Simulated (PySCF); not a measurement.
# C₂H₁₁BNP: NMR shifts, electronic excitations and K edges in gas and solvents, part 2 of 2

PySCF 2.14.0. Atoms count from 0. The steps go on from the part before.

## (6) Excited states and response: CAM-B3LYP/def2-SVPD in benzene

What the job is given:

```
{"job": {"kind": "uv", "xc": "CAM-B3LYP", "basis": "def2-SVPD", "solvent": "benzene", "nstates": 6, "ntriplets": 0}, "charge": 0, "multiplicity": 1}
C     -0.969804     1.211082    -0.118961
N     -0.695453    -0.050573    -0.767285
C     -1.167812    -1.193930    -0.019330
B     -0.035901    -0.155285    -1.987388
P      2.095926     0.001973     1.824396
H     -0.491526     1.255310     0.876339
H     -2.054819     1.352215     0.032385
H     -0.591002     2.038835    -0.730878
H     -2.261064    -1.145288     0.130772
H     -0.697278    -1.232871     0.979258
H     -0.929589    -2.119258    -0.557933
H      0.333442     0.851511    -2.548443
H      0.157411    -1.253546    -2.457183
H      2.101515    -0.167334     0.407522
H      3.276047    -0.778869     2.012586
H      2.817874     1.232292     1.766536
```

Level: TDDFT CAM-B3LYP/def2-SVPD, vertical, IEF-PCM benzene (non-equilibrium linear response), core orbitals frozen in the response.

Output:

```text
coarse grid: 12768 points
cycle   1  E = -503.4029714775  dE =  2.423e-03  |g| = 2.186e-01  |ddm| = 5.290e+00
cycle   2  E = -503.4152672548  dE = -1.230e-02  |g| = 1.331e-01  |ddm| = 6.367e-01
cycle   3  E = -503.4186781836  dE = -3.411e-03  |g| = 6.291e-02  |ddm| = 2.232e-01
cycle   4  E = -503.4194993887  dE = -8.212e-04  |g| = 1.472e-02  |ddm| = 7.311e-02
cycle   5  E = -503.4195552380  dE = -5.585e-05  |g| = 1.456e-03  |ddm| = 2.622e-02
cycle   6  E = -503.4195562542  dE = -1.016e-06  |g| = 3.396e-04  |ddm| = 4.411e-03
final grid: 115640 points
cycle   7  E = -503.4864478502  dE = -2.450e-05  |g| = 3.002e-03  |ddm| = 7.425e-02
cycle   8  E = -503.4864477593  dE =  9.091e-08  |g| = 3.220e-03  |ddm| = 1.171e-02
cycle   9  E = -503.4864502000  dE = -2.441e-06  |g| = 4.192e-04  |ddm| = 3.883e-03
cycle  10  E = -503.4864502337  dE = -3.373e-08  |g| = 1.461e-04  |ddm| = 6.663e-04
cycle  11  E = -503.4864502389  dE = -5.197e-09  |g| = 1.992e-05  |ddm| = 3.226e-04
cycle  12  E = -503.4864502391  dE = -1.403e-10  |g| = 4.636e-06  |ddm| = 5.792e-05
converged SCF energy = -503.4864502391

Static polarisability (au): isotropic 91.833, principal 88.388 89.450 97.661

Singlet excitations
state   eV       nm        f      main configurations
  1   6.6335    186.9   0.10761   H->L 0.90
  2   6.9716    177.8   0.21433   H->L+1 0.67, H-1->L 0.21
  3   7.1115    174.3   0.07875   H->L+2 0.32, H-1->L+2 0.28, H-2->L 0.18
  4   7.1225    174.1   0.02199   H-2->L 0.61, H->L+2 0.09, H-1->L+2 0.09
  5   7.2100    172.0   0.19362   H-1->L 0.27, H-1->L+3 0.23, H->L+3 0.15
  6   7.2961    169.9   0.10589   H-1->L+1 0.33, H-1->L+3 0.14, H-1->L 0.11
```

Run time: 53 s. Hardware: 1 thread, shared host.

Key values: HOMO -8.63 eV, LUMO 0.96 eV; lowest singlet 6.63 eV.

## (7) TDDFT and polarisability: CAM-B3LYP/def2-SVPD in water

The job, as its differences from that of step 6:

```diff
@@ -1,2 +1,2 @@
-{"job": {"kind": "uv", "xc": "CAM-B3LYP", "basis": "def2-SVPD", "solvent": "benzene", "nstates": 6, "ntriplets": 0}, "charge": 0, "multiplicity": 1}
+{"job": {"kind": "uv", "xc": "CAM-B3LYP", "basis": "def2-SVPD", "solvent": "water", "nstates": 6, "ntriplets": 0}, "charge": 0, "multiplicity": 1}
 C     -0.969804     1.211082    -0.118961
```

Level: TDDFT CAM-B3LYP/def2-SVPD, vertical, IEF-PCM water (non-equilibrium linear response), core orbitals frozen in the response.

Output:

```text
coarse grid: 12768 points
cycle   1  E = -503.4051662464  dE =  5.558e-04  |g| = 2.159e-01  |ddm| = 5.293e+00
cycle   2  E = -503.4174967575  dE = -1.233e-02  |g| = 1.283e-01  |ddm| = 6.362e-01
cycle   3  E = -503.4205835786  dE = -3.087e-03  |g| = 6.231e-02  |ddm| = 2.141e-01
cycle   4  E = -503.4213977597  dE = -8.142e-04  |g| = 1.418e-02  |ddm| = 7.314e-02
cycle   5  E = -503.4214498324  dE = -5.207e-05  |g| = 1.395e-03  |ddm| = 2.556e-02
cycle   6  E = -503.4214509888  dE = -1.156e-06  |g| = 3.399e-04  |ddm| = 4.660e-03
final grid: 115640 points
cycle   7  E = -503.4883363276  dE = -2.463e-05  |g| = 3.015e-03  |ddm| = 7.400e-02
cycle   8  E = -503.4883363785  dE = -5.086e-08  |g| = 3.143e-03  |ddm| = 1.194e-02
cycle   9  E = -503.4883387111  dE = -2.333e-06  |g| = 4.246e-04  |ddm| = 3.964e-03
cycle  10  E = -503.4883387456  dE = -3.451e-08  |g| = 1.472e-04  |ddm| = 6.772e-04
cycle  11  E = -503.4883387511  dE = -5.480e-09  |g| = 1.939e-05  |ddm| = 3.192e-04
cycle  12  E = -503.4883387512  dE = -1.519e-10  |g| = 4.853e-06  |ddm| = 5.471e-05
converged SCF energy = -503.4883387512

Static polarisability (au): isotropic 110.739, principal 101.378 109.132 121.707

Singlet excitations
state   eV       nm        f      main configurations
  1   6.5930    188.1   0.11947   H->L 0.92
  2   7.0007    177.1   0.18560   H->L+1 0.64, H-1->L 0.21
  3   7.1537    173.3   0.00223   H-2->L 0.84
  4   7.1871    172.5   0.10218   H->L+2 0.35, H-1->L+2 0.27, H-1->L 0.12
  5   7.2535    170.9   0.13720   H-1->L 0.21, H-1->L+3 0.16, H->L+3 0.12
  6   7.3548    168.6   0.13430   H-1->L+1 0.29, H-1->L+3 0.20, H->L+3 0.10
```

It took 52 s on 1 thread, shared host.

In short: HOMO -8.58 eV, LUMO 0.94 eV; lowest singlet 6.59 eV.

## (8) K-edge absorption: BHandHLYP/def2-SVPD+aug-pcX-1+pcseg-1

The job, as its differences from that of step 7:

```diff
@@ -1,2 +1,2 @@
-{"job": {"kind": "uv", "xc": "CAM-B3LYP", "basis": "def2-SVPD", "solvent": "water", "nstates": 6, "ntriplets": 0}, "charge": 0, "multiplicity": 1}
+{"job": {"kind": "xas", "xc": "BHandHLYP", "basis": {"default": "aug-pcX-1", "H": "pcseg-1", "P": "def2-SVPD"}}, "charge": 0, "multiplicity": 1}
 C     -0.969804     1.211082    -0.118961
```

Level: core-valence-separated TDA BHandHLYP/aug-pcX-1 H:pcseg-1 P:def2-SVPD, K edges, non-relativistic, gas phase.

Output:

```text
coarse grid: 12768 points
cycle   1  E = -503.4842401404  dE =  1.850e-02  |g| = 2.419e-01  |ddm| = 3.688e+00
cycle   2  E = -503.5015321266  dE = -1.729e-02  |g| = 9.420e-02  |ddm| = 4.030e-01
cycle   3  E = -503.5034243784  dE = -1.892e-03  |g| = 5.295e-02  |ddm| = 1.613e-01
cycle   4  E = -503.5039881430  dE = -5.638e-04  |g| = 1.792e-02  |ddm| = 4.942e-02
cycle   5  E = -503.5040564366  dE = -6.829e-05  |g| = 2.023e-03  |ddm| = 1.465e-02
cycle   6  E = -503.5040575343  dE = -1.098e-06  |g| = 5.334e-04  |ddm| = 2.909e-03
final grid: 115640 points
cycle   7  E = -503.5567741440  dE = -5.055e-05  |g| = 2.638e-03  |ddm| = 3.929e-02
cycle   8  E = -503.5567742233  dE = -7.936e-08  |g| = 2.436e-03  |ddm| = 4.985e-03
cycle   9  E = -503.5567755525  dE = -1.329e-06  |g| = 4.200e-04  |ddm| = 2.170e-03
cycle  10  E = -503.5567755841  dE = -3.159e-08  |g| = 1.673e-04  |ddm| = 4.434e-04
cycle  11  E = -503.5567755898  dE = -5.659e-09  |g| = 1.562e-05  |ddm| = 1.151e-04
cycle  12  E = -503.5567755898  dE = -9.288e-11  |g| = 5.818e-06  |ddm| = 3.502e-05
converged SCF energy = -503.5567755898

B K edge
   eV          f      from atoms
  186.774   0.07392   B3
  190.401   0.00583   B3
  190.811   0.01873   B3
  190.990   0.00229   B3
  191.249   0.01082   B3
  191.426   0.00706   B3
  191.608   0.00392   B3
  191.727   0.00479   B3

C K edge
   eV          f      from atoms
  286.212   0.01172   C0
  286.220   0.01206   C2
  286.540   0.00826   C2
  286.549   0.01065   C0
  287.059   0.02515   C2 C0
  287.063   0.03941   C0 C2
  287.291   0.01505   C2
  287.300   0.02370   C0
  287.342   0.01521   C0
  287.421   0.02764   C2
  287.803   0.00583   C2
  287.840   0.00463   C0

N K edge
   eV          f      from atoms
  398.738   0.03167   N1
  401.225   0.00132   N1
  401.593   0.01300   N1
  401.860   0.00518   N1
  402.139   0.00203   N1
  402.176   0.00631   N1
  402.363   0.00217   N1
  402.522   0.00126   N1
```

Run time: 40 s. Hardware: 1 thread, shared host.

## (9) Side by side: NMR shifts

Shifts (ppm) of some atoms, chosen among heavy atoms and hydrogens apart, with basis size and wall time:

```csv
run,C0,C2,H12,H15,N1,B3,P4,functions,time
PBE0/pcSseg-1 in benzene,46.3,46.2,4.59,2.04,151.7,38.5,-1.9,147,40 s
PBE0/pcSseg-1 in water,46.8,46.8,4.48,2.15,157.4,37.8,-0.9,147,32 s
```

The continuum's effect on the ground state:

```csv
solvent,ε,polarisation energy (Eh),μ (D)
benzene,2.27,-0.0019,1.53
water,78.36,-0.0046,1.72
```

## (10) Comparing the runs: electronic excitations

Excitations and ground-state properties, with basis size and wall time:

```csv
run,lowest singlet (eV),brightest (eV),f,gap (eV),α (Å³),μ (D),functions,time
CAM-B3LYP/def2-SVPD,6.75,7.29,0.165,9.65,11.93,1.42,192,65 s
CAM-B3LYP/def2-SVPD in benzene,6.63,6.97,0.214,9.59,13.61,1.59,192,53 s
CAM-B3LYP/def2-SVPD in water,6.59,7.00,0.186,9.52,16.41,1.79,192,52 s
```

The continuum's effect on the ground state:

```csv
solvent,ε,polarisation energy (Eh),μ (D)
benzene,2.27,-0.0017,1.59
water,78.36,-0.0040,1.79
```

## (11) Results

This closing draws on all 2 parts.

| quantity | value |
| --- | --- |
| point group | C1 |
| rotational constants (main isotopes) | 4.78, 1.38, 1.36 GHz |
| ¹³C shifts against TMS (PBE0/pcSseg-1, benzene) | 46.3, 46.2 ppm |
| ¹H shifts against TMS (PBE0/pcSseg-1, benzene) | 4.59, 4.58, 3.25, 3.20, 3.03, 2.83, 2.76, 2.75, 2.21, 2.04, 2.04 ppm |
| ¹⁵N shifts against NH3 (PBE0/pcSseg-1, benzene) | 151.7 ppm |
| ¹¹B shifts against BF3·OEt2 (PBE0/pcSseg-1, benzene) | 38.5 ppm |
| ³¹P shifts against PH3 (PBE0/pcSseg-1, benzene) | -1.9 ppm |
| lowest singlet (CAM-B3LYP/def2-SVPD) | 6.75 eV (184 nm), f = 0.050 |
| brightest single state of those computed | state 5, 7.29 eV, f = 0.165 |
| B K edge | first line 186.77 eV, strongest 186.77 eV (f = 0.074) |
| C K edge | first line 286.21 eV, strongest 287.06 eV (f = 0.039) |
| N K edge | first line 398.74 eV, strongest 398.74 eV (f = 0.032) |
| range of the shift of N1 | 151.7 to 157.4 ppm |
| range of the lowest singlet | 6.59 to 6.75 eV |

What this shows: The structure rearranged or came apart on optimisation; the results belong to the end geometry, not to the formula as drawn. Shifts at one fixed geometry are not the observed spectrum, which averages over the motion. At PBE0/pcSseg-1: The largest span, 253 ppm, is at N1, where the paramagnetic term is -208 ppm. The lowest singlet, at 6.75 eV, is HOMO→LUMO 0.88 and is bright; of the 6 states computed, the strongest absorption comes from state 5 at 7.29 eV (the last state computed is bright too, and its partners may lie past the list). At the B edge the strongest single line lifts a 1s electron of B3 into several orbitals, led by LUMO (weight 0.47), and it is the first line. At the C edge the strongest single line lifts a 1s electron of C0 into several orbitals, led by LUMO+8 (weight 0.17), 0.9 eV above the first line. Absolute edge energies from this method are off by several eV; spacings are better. Across the 2 runs the shift of N1 moves most, between 151.7 (PBE0/pcSseg-1 in benzene) and 157.4 ppm (PBE0/pcSseg-1 in water).
